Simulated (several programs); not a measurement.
## What each method gives for WOS (Janus 2H monolayer)

A free-standing Janus 2H monolayer of WOS, relaxed with r2SCAN in the unnamed code, was computed with several methods. The sheet's in-plane cell has a = 2.992 Å, b = 2.992 Å (γ = 120.0°), and its outermost atoms lie 2.78 Å apart along the normal. Around W lie 3 O at 2.08 Å and 3 S at 2.37 Å and 6 W at 2.99 Å; around O lie 3 W at 2.08 Å; around S lie 3 W at 2.37 Å. All values are calculated for a non-magnetic cell, which may be hypothetical.

```xyz
3
Lattice="2.9921 0.0000 0.0000 -1.4960 2.5912 0.0000 0.0000 0.0000 30.2124" Properties=species:S:1:pos:R:3 pbc="T T F"
W     0.0000    1.7275    9.1565
O     1.4960    0.8637   10.3105
S     1.4960    0.8637    7.5330
```
Periodic in the plane only; c spans the vacuum.

Gaps and times are for a single point on this cell. Times are rough, from shared hosts (AMD EPYC 7R13 Processor; Arm Neoverse V2; NVIDIA H100 80GB HBM3), and each method has its own mesh and cell size. PM7 (MOPAC), GFN1-xTB (tblite), GFN2-xTB (tblite) treat a cluster of cells at its zone centre, which samples few k points: where these miss a band edge, the gap comes out too large for that reason alone. Gaps from k meshes are read at a limited set of points (mesh, symmetry points, PBE's band edges), so each method's own least gap may be somewhat smaller. xTB and the PM methods were fitted mostly to molecules, and can miss a solid's gap by electronvolts. Minimal bases can be far off for gaps. Times of the plane-wave ladder aren't listed, since it ran on unlike processors and cards. GLLB-SC's gap includes the derivative discontinuity. d marks a direct gap, i an indirect one (no mark: not told apart), a dash a value that wasn't computed or didn't pass its checks.

```csv
method,kind,gap (eV),atoms computed,processor time
GFN1-xTB (tblite),tight binding,2.67,cluster,–
GFN2-xTB (tblite),tight binding,1.41,cluster,–
light PBE (260 eV and a coarse mesh),light plane-wave,1.53 i,3,2.9 s
PBE+SOC,semilocal,1.52 i,3,–
PBE/single zeta (GPAW),small basis,0.95 i,3,–
LDA,semilocal,1.51 i,3,–
PBE,semilocal,1.55 i,3,–
PBE0,hybrid,2.82 i,3,–
HSE06+SOC,hybrid,2.10 i,3,–
LC-ωPBE,hybrid,6.30 i,3,–
HSE06,hybrid,2.14 i,3,–
r2SCAN,semilocal,1.66 i,3,–
r2SCAN0,hybrid,2.91 i,3,–
GLLB-SC (GPAW),model potential,2.22,3,–
PM7 (MOPAC),semi-empirical,4.76,cluster,–
```

Against HSE06 (2.14 eV) and with closed or daggered gaps left aside, the nearest gap at the points sampled is that of HSE06+SOC (-0.04 eV) and the farthest that of LC-ωPBE (+4.16 eV). HSE06 is only a yardstick of convenience, and nearness to it can be luck.

Only the rows marked +SOC include spin-orbit coupling.
